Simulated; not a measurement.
# NaBeBr3: response at fixed volumes

The task, for NaBeBr3: find the volume at zero pressure and see how it responds at chosen volumes.

Program: an electronic-structure code. Level of theory: DFT PBE, scalar-relativistic, plane waves, PAW. These are calculated values, not measurements.

### 1 The structure to begin with

Symmetry: Pm-3m, No. 221, cubic system. Conventional cell: a = 4.820 Å, b = 4.820 Å, c = 4.820 Å, α = 90.00°, β = 90.00°, γ = 90.00°. Na (site symmetry m-3m) is surrounded by 12 Br at 3.41 Å. Be (site symmetry m-3m) is surrounded by 6 Br at 2.41 Å. Around Br (site symmetry 4/mmm) lie 2 Be at 2.41 Å and 4 Na at 3.41 Å.

As a file:

```cif
data_structure
_symmetry_space_group_name_H-M 'P 1'
_symmetry_Int_Tables_number 1
_cell_length_a 4.8200
_cell_length_b 4.8200
_cell_length_c 4.8200
_cell_angle_alpha 90.000
_cell_angle_beta 90.000
_cell_angle_gamma 90.000
_cell_volume 111.98
loop_
_atom_site_label
_atom_site_type_symbol
_atom_site_fract_x
_atom_site_fract_y
_atom_site_fract_z
_atom_site_occupancy
Na1 Na 0.00000 0.00000 0.00000 1
Be1 Be 0.50000 0.50000 0.50000 1
Br1 Br 0.50000 0.50000 0.00000 1
Br2 Br 0.50000 0.00000 0.50000 1
Br3 Br 0.00000 0.50000 0.50000 1
```

This is a trial structure built by rule; it need not be a known or stable form of this composition.

This is a trial structure, the perovskite prototype, and another one may lie lower.

### 2 Coarse point 1 of the search for the rest volume

Contents of input.yaml:

```yaml
crystal:
  lattice:
    - [4.82, 0.0, 0.0]
    - [0.0, 4.82, 0.0]
    - [0.0, 0.0, 4.82]
  atoms:
    - { symbol: Na, position: [0.0, 0.0, 0.0] }
    - { symbol: Be, position: [0.5, 0.5, 0.5] }
    - { symbol: Br, position: [0.5, 0.5, 0.0] }
    - { symbol: Br, position: [0.5, 0.0, 0.5] }
    - { symbol: Br, position: [0.0, 0.5, 0.5] }
basis:
  ecutwfc: 420
kpoints:
  mp_grid: { grid: [4, 4, 4] }
hamiltonian:
  xc: pbe
scf:
  occupations: { method: gaussian, width: 0.05 }
output:
  forces: true
  stress: true
  eigenvalues: true
```

Run with:

```bash
> dft run input.yaml --threads 1 --pin off --max-ram 1228MiB --backend cpu --events-out ev --progress --plain --runs-dir out
```

Output (excerpt; [...] marks lines left out):

```text
[...]
SCF converged after 6 iterations
Free energy (F): -9932.945311 eV
[...]
E sigma→0 (E₀):  -9932.945311 eV
Fermi energy:    4.692049 eV
[...]
--- Forces (eV/Å), atoms counted from 1 ---
  atom   1  Na    -0.00000000     0.00000000    -0.00000000
  atom   2  Be     0.00000000     0.00000000    -0.00000000
  atom   3  Br     0.00000000    -0.00000000     0.00000000
  atom   4  Br     0.00000000    -0.00000000     0.00000000
  atom   5  Br     0.00000000    -0.00000000     0.00000000
[...]
--- Stress (GPa, compression-positive) ---
        3.442830      -0.000000       0.000000
        0.000000       3.442830       0.000000
        0.000000      -0.000000       3.442830
  P = ⅓ Tr σ = 3.4428 GPa (34.428 kbar)
--- Band table (eV; the first three rows and the last of 10) ---
  k-point 0: bands = ["-47.3251", "-19.2313", "-19.2313", "-19.2313", "-11.0308", "-9.4277", "-9.4277", "-0.7017", "-0.7017", "-0.7017", "2.8985", "2.8985", "2.8985", "3.3295", "3.3295", "3.3295", "5.1990", "7.5733", "10.8742", "10.8742"]
[...]
```

Wall time 1.7 s (1 thread of Arm Neoverse V2, shared host); peak memory 0.32 GiB.

### 3 Seeking zero pressure, try 2

Edit input.yaml of step 2 so:

```diff
@@ -2,5 +2,5 @@
   lattice:
-    - [4.82, 0.0, 0.0]
-    - [0.0, 4.82, 0.0]
-    - [0.0, 0.0, 4.82]
+    - [4.8656617361, 0.0, 0.0]
+    - [0.0, 4.8656617361, 0.0]
+    - [0.0, 0.0, 4.8656617361]
   atoms:
```

Run with:

```bash
> dft run input.yaml --threads 1 --pin off --max-ram 1228MiB --backend cpu --events-out ev --progress --plain --runs-dir out
```

Output (excerpt; [...] marks lines left out):

```text
[...]
SCF converged after 6 iterations
Free energy (F): -9933.000942 eV
[...]
E sigma→0 (E₀):  -9933.000942 eV
Fermi energy:    4.369057 eV
[...]
--- Forces (eV/Å), atoms counted from 1 ---
  atom   1  Na    -0.00000000     0.00000000     0.00000000
  atom   2  Be     0.00000000    -0.00000000    -0.00000000
  atom   3  Br     0.00000000    -0.00000000     0.00000000
  atom   4  Br     0.00000000    -0.00000000     0.00000000
  atom   5  Br     0.00000000     0.00000000    -0.00000000
[...]
--- Stress (GPa, compression-positive) ---
        2.137860       0.000000       0.000000
        0.000000       2.137860      -0.000000
        0.000000      -0.000000       2.137860
  P = ⅓ Tr σ = 2.1379 GPa (21.379 kbar)
--- Band table (eV; the first three rows and the last of 10) ---
  k-point 0: bands = ["-47.6317", "-19.5371", "-19.5371", "-19.5371", "-11.1804", "-9.6817", "-9.6817", "-0.8402", "-0.8402", "-0.8402", "2.6400", "2.6400", "2.6400", "3.0460", "3.0460", "3.0460", "4.8720", "7.2088", "10.6137", "10.6137"]
[...]
```

It took 1.7 s on 1 thread of Arm Neoverse V2, shared host; peak memory 0.32 GiB.

### 4 Seeking zero pressure, try 3

Edit input.yaml of step 3 so:

```diff
@@ -2,5 +2,5 @@
   lattice:
-    - [4.8656617361, 0.0, 0.0]
-    - [0.0, 4.8656617361, 0.0]
-    - [0.0, 0.0, 4.8656617361]
+    - [4.957164717, 0.0, 0.0]
+    - [0.0, 4.957164717, 0.0]
+    - [0.0, 0.0, 4.957164717]
   atoms:
```

Run with:

```bash
> dft run input.yaml --threads 1 --pin off --max-ram 1228MiB --backend cpu --events-out ev --progress --plain --runs-dir out
```

Output (excerpt; [...] marks lines left out):

```text
[...]
SCF converged after 6 iterations
Free energy (F): -9933.042310 eV
[...]
E sigma→0 (E₀):  -9933.042310 eV
Fermi energy:    3.747753 eV
[...]
--- Forces (eV/Å), atoms counted from 1 ---
  atom   1  Na    -0.00000000     0.00000000     0.00000000
  atom   2  Be     0.00000000     0.00000000     0.00000000
  atom   3  Br     0.00000000     0.00000000     0.00000000
  atom   4  Br    -0.00000000    -0.00000000     0.00000000
  atom   5  Br     0.00000000     0.00000000    -0.00000000
[...]
--- Stress (GPa, compression-positive) ---
       -0.029821       0.000000       0.000000
        0.000000      -0.029821       0.000000
       -0.000000       0.000000      -0.029821
  P = ⅓ Tr σ = -0.0298 GPa (-0.298 kbar)
--- Band table (eV; the first three rows and the last of 10) ---
  k-point 0: bands = ["-48.2217", "-20.1258", "-20.1258", "-20.1258", "-11.4689", "-10.1605", "-10.1605", "-1.1016", "-1.1016", "-1.1016", "2.1517", "2.1517", "2.1517", "2.5113", "2.5113", "2.5113", "4.2297", "6.5470", "10.1183", "10.1183"]
[...]
```

Wall time 1.8 s (1 thread of Arm Neoverse V2, shared host); peak memory 0.33 GiB.

Symmetry fixes shape and atoms, so only the volume is sought, on a coarse mesh:

```tsv
try	volume (Å³/atom)	pressure (GPa)
1	22.396	3.44
2	23.039	2.14
3	24.363	-0.03
```

### 5 Single point at 1.000 V0

Contents of input.yaml:

```yaml
crystal:
  lattice:
    - [4.9572, 0.0, 0.0]
    - [0.0, 4.9572, 0.0]
    - [0.0, 0.0, 4.9572]
  atoms:
    - { symbol: Na, position: [0.0, 0.0, 0.0] }
    - { symbol: Be, position: [0.5, 0.5, 0.5] }
    - { symbol: Br, position: [0.5, 0.5, 0.0] }
    - { symbol: Br, position: [0.5, 0.0, 0.5] }
    - { symbol: Br, position: [0.0, 0.5, 0.5] }
basis:
  ecutwfc: 420
kpoints:
  mp_grid: { grid: [6, 6, 6] }
hamiltonian:
  xc: pbe
scf:
  occupations: { method: gaussian, width: 0.02 }
output:
  forces: true
  stress: true
  eigenvalues: true
```

Run with:

```bash
> dft run input.yaml --threads 1 --pin off --max-ram 1228MiB --backend cpu --events-out ev --progress --plain --runs-dir out
```

Output (excerpt; [...] marks lines left out):

```text
Warning: RAYON_NUM_THREADS=1 ignored (pool sized by the plan → 1); use --threads N
[...]
Pseudopotentials: kind: paw
Pseudopotential: Na, paw, valence charge 9, recommended cutoff 420 eV (normal), Na.paw
Pseudopotential: Be, paw, valence charge 2, recommended cutoff 420 eV (normal), Be.paw
Pseudopotential: Br, paw, valence charge 7, recommended cutoff 420 eV (normal), Br.paw
Functional definition: PBE
[...]
Crystal: 5 atoms, lattice volume = 121.817 Å³
Basis set: ecut = 420 eV, 2373 PW (Γ), exchange–correlation on 72×72×72 points (8 copies of the dense FFT grid, shifted against one another)
Bands: 21, of which v1, the nominal top of the filled ones, is band 16 counted from 1 (15 counted from 0)
Symmetry: 48 space group operations
Space group: Pm-3m (ITA 221), of the structure as read, at distance tolerance 5.0e-5 Å
k-points: 20 of 216
[...]
SCF converged after 6 iterations
Free energy (F): -9933.044095 eV
[...]
E sigma→0 (E₀):  -9933.044095 eV
Fermi energy:    3.746596 eV
[...]
--- Forces (eV/Å), atoms counted from 1 ---
  atom   1  Na    -0.00000000     0.00000000    -0.00000000
  atom   2  Be     0.00000000    -0.00000000     0.00000000
  atom   3  Br     0.00000000     0.00000000     0.00000000
  atom   4  Br    -0.00000000    -0.00000000     0.00000000
  atom   5  Br     0.00000000     0.00000000    -0.00000000
[...]
--- Stress (GPa, compression-positive) ---
       -0.035466       0.000000       0.000000
        0.000000      -0.035466      -0.000000
       -0.000000       0.000000      -0.035466
  P = ⅓ Tr σ = -0.0355 GPa (-0.355 kbar)
--- Band table (eV; the first three rows and the last of 20) ---
  k-point 0: bands = ["-48.2222", "-20.1263", "-20.1263", "-20.1263", "-11.4695", "-10.1614", "-10.1614", "-1.1017", "-1.1017", "-1.1017", "2.1510", "2.1510", "2.1510", "2.5107", "2.5107", "2.5107", "4.2307", "6.5464", "10.1177", "10.1177"]
[...]
```

Wall time 3.1 s (1 thread of Arm Neoverse V2, shared host); peak memory 0.35 GiB.

### 6 Elastic constants at 1.000 V0

Edit input.yaml of step 5 so:

```diff
@@ -18,3 +18,3 @@
 scf:
-  occupations: { method: gaussian, width: 0.02 }
+  occupations: { method: fixed }
 output:
@@ -23 +23,4 @@
   eigenvalues: true
+elastic:
+  mode: relaxed_ion
+  stencil: two_point
```

Run with:

```bash
> dft run input.yaml --threads 1 --pin off --max-ram 1228MiB --backend cpu --events-out ev --progress --plain --runs-dir out
```

Output (excerpt; [...] marks lines left out):

```text
Warning: RAYON_NUM_THREADS=1 ignored (pool sized by the plan → 1); use --threads N
[...]
[... 5 set-up lines as earlier in the session ...]
[...]
Crystal: 5 atoms, lattice volume = 121.817 Å³
Basis set: ecut = 420 eV, 2373 PW (Γ), exchange–correlation on 72×72×72 points (8 copies of the dense FFT grid, shifted against one another)
Bands: 21, of which v1, the nominal top of the filled ones, is band 16 counted from 1 (15 counted from 0)
[... 2 set-up lines as earlier in the session ...]
k-points: 20 of 216
[...]
  moduli (Voigt/Reuss/Hill, GPa): K = 34.28/34.28/34.28   G = 17.27/10.76/14.01   E = 37.00   ν = 0.320
  mechanically stable: yes (min eigenvalue of sym C = 11.61 GPa)
  strain η (Voigt 11):  stress-route row diagonal C_11 = 42.02 GPa, energy-path curvature d²(F+E_count+ΔE)/dδ²/Ω₀ = 41.99 GPa
         δ    σ_11 (GPa)             F (eV)   n_scf  n_hpsi   n_pw
    -2.000e-3      -0.0495       -9933.0440779       9   16514   2401   relax 0 steps, max|allowed force component| 5.29e-30 eV/Å
     2.000e-3       0.1186       -9933.0439735       7   14329   2408   relax 0 steps, max|allowed force component| 1.58e-30 eV/Å
  strain η (Voigt 23):  stress-route row diagonal C_44 = 24.91 GPa, energy-path curvature d²(F+E_count+ΔE)/dδ²/Ω₀ = 24.88 GPa
         δ    σ_23 (GPa)             F (eV)   n_scf  n_hpsi   n_pw
    -2.000e-3      -0.0498       -9933.0440508       8   20618   2408   relax 0 steps, max|allowed force component| 4.89e-30 eV/Å
     2.000e-3       0.0498       -9933.0440508       6   17747   2408   relax 0 steps, max|allowed force component| 1.17e-29 eV/Å
```

Run time: 29 s. Hardware: 1 thread of Arm Neoverse V2, shared host; peak memory 0.42 GiB.

Derived from the tensor and the density, 3.704 g/cm³, with v_l = √((B+4G/3)/ρ), v_t = √(G/ρ), v_m = [(2/v_t³+1/v_l³)/3]^(−1/3) and Θ = (ħ/k_B)·v_m·(6π²n/V)^(1/3):

| quantity | value |
| --- | --- |
| bulk modulus B | 34.3 GPa |
| shear modulus G | 14.0 GPa |
| B/G | 2.45 |
| universal anisotropy index | 3.03 |
| sound speeds v_l, v_t | 3782, 1945 m/s |
| Debye temperature Θ | 224 K |

Young's modulus by Cartesian direction:

```tsv
direction	E (GPa)
(1, 0, 0)	16
(0, 1, 0)	16
(0, 0, 1)	16
(1, 1, 0)	36
(1, 0, 1)	36
(0, 1, 1)	36
(1, 1, 1)	60
```

### 7 Summary of results

```
                                            quantity                     value
reference volume V0, last point of the coarse search  24.36 Å³/atom at 0.0 GPa
                           pressure, gap at 1.000 V0          0.0 GPa, 0.97 eV
                         C11, C12, C44 (relaxed-ion)            42, 30, 25 GPa
                        B, G, E (Hill) (relaxed-ion)            34, 14, 37 GPa
                         Poisson ratio (relaxed-ion)                      0.32
                                   Debye temperature                     224 K
```

What this shows: It is stable against strain: the least eigenvalue of C is 12 GPa. B/G = 2.45 lies over 1.75, which by Pugh's rule of thumb suggests ductile behaviour (a rule drawn from metals; insulators like this are brittle in practice); Young's modulus ranges from about 16 to 60 GPa with direction.

The gaps are Kohn-Sham values of a semilocal functional, not quasiparticle or optical gaps. Such gaps usually fall short of the measured ones.
